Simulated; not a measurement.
Debugging a single point from an input written key by key of C₃H₇BFP, SMILES F[C@@H]1C[C@H]1BP (unnamed code through its Python package).

The script reads `c3h7bfp.yaml`:
```yaml
crystal:
  periodic: [false, false, false]
  atoms:
    - { symbol: F, position_ang: [-1.4734, 1.6724, 1.2187] }
    - { symbol: C, position_ang: [-1.0812, 0.9754, 0.0899] }
    - { symbol: C, position_ang: [-1.6407, -0.4351, 0.0378] }
    - { symbol: C, position_ang: [-0.1753, -0.2069, 0.3894] }
    - { symbol: B, position_ang: [0.8642, -0.5573, -0.7698] }
    - { symbol: P, position_ang: [2.7498, -0.2627, -0.4904] }
    - { symbol: H, position_ang: [-0.9857, 1.4948, -0.8884] }
    - { symbol: H, position_ang: [-2.2874, -0.6985, 0.9016] }
    - { symbol: H, position_ang: [-1.8625, -0.786, -0.9934] }
    - { symbol: H, position_ang: [0.0765, -0.3665, 1.4593] }
    - { symbol: H, position_ang: [0.4902, -0.9641, -1.8146] }
    - { symbol: H, position_ang: [2.56, 1.0678, 0.0615] }
    - { symbol: H, position_ang: [2.7654, -0.9333, 0.7982] }
basis:
  gaussian: { orbitals: def2-SVP }
hamiltonian:
  xc: pbe
output:
  forces: true
```

The cells in order, each with its output:

```python
import dft as az
import numpy as np
import pandas as pd
```

```python
session = az.Session.from_deck("c3h7bfp.yaml")
summary = session.plan(threads=1).execute().report()
```

    Traceback (most recent call last):
      File "<cell 2>", line 2, in <module>
        summary = session.plan(threads=1).execute().report()
    TypeError: 'dict' object is not callable

Why does it end like this?

The fault: report is a dict, not a method. Mended:

```diff
--- before
+++ after
@@
 session = az.Session.from_deck("c3h7bfp.yaml")
-summary = session.plan(threads=1).execute().report()
+summary = session.plan(threads=1).execute().report
```

Run as a notebook:

(earlier cells as before)

```python
session = az.Session.from_deck("c3h7bfp.yaml")
summary = session.plan(threads=1).execute().report
```

```python
for key in ("converged", "free_energy_ev", "reference_energy_ev", "n_frozen", "n_occupied", "n_virtual"):
    print(f"{key:22s} {summary[key]}")
symbols = ["F", "C", "C", "C", "B", "P", "H", "H", "H", "H", "H", "H", "H"]
state = summary["mean_field"]["state"]
print(f"mean field: {state['energy']['hartree']:.7f} Ha, <S^2> = {abs(state['spin_squared']):.4f}, stability: {state.get('stability', {}).get('kind')}")
```

    converged              True
    free_energy_ev         -15884.798914319666
    reference_energy_ev    -15884.798914319666
    n_frozen               0
    n_occupied             [27, 27]
    n_virtual              [96, 96]
    mean field: -583.7555930 Ha, <S^2> = 0.0000, stability: minimum

```python
forces = np.array(summary["forces_ev_ang"])
print("largest force", round(float(np.linalg.norm(forces, axis=1).max()), 4), "eV/A, rms", round(float(np.sqrt((forces ** 2).mean())), 4))
charges = summary["charge_distribution"]
table = pd.DataFrame({"atom": symbols, "mulliken": charges["mulliken_charges_e"], "lowdin": charges["lowdin_charges_e"]})
print(table.round(3).to_string())
print("dipole (e A):", np.round(charges["dipole_moment_e_ang"], 4) + 0.0)
```

    largest force 2.2038 eV/A, rms 0.654
       atom  mulliken  lowdin
    0     F    -0.202   0.072
    1     C     0.144  -0.007
    2     C    -0.042  -0.027
    3     C    -0.078  -0.081
    4     B    -0.097  -0.311
    5     P     0.003   0.265
    6     H     0.059   0.022
    7     H     0.059   0.030
    8     H     0.059   0.030
    9     H     0.064   0.047
    10    H     0.022  -0.019
    11    H     0.008  -0.009
    12    H     0.003  -0.012
    dipole (e A): [-0.2447 -0.078  -0.0169]

What to keep in mind:
- Total energies depend on the basis set; only differences at equal settings carry meaning.
- The geometry is a force-field or estimated start, not a minimum of this method, and the basis set is short of its limit.
- The Löwdin charges here are taken after orthogonalising the functions within each atom; they differ from plain Löwdin charges, and their signs can be unphysical.
- Run time: 4.1 s on 1 thread of AMD EPYC 7B13 (Zen 3) (shared host), peak memory 0.26 GiB.
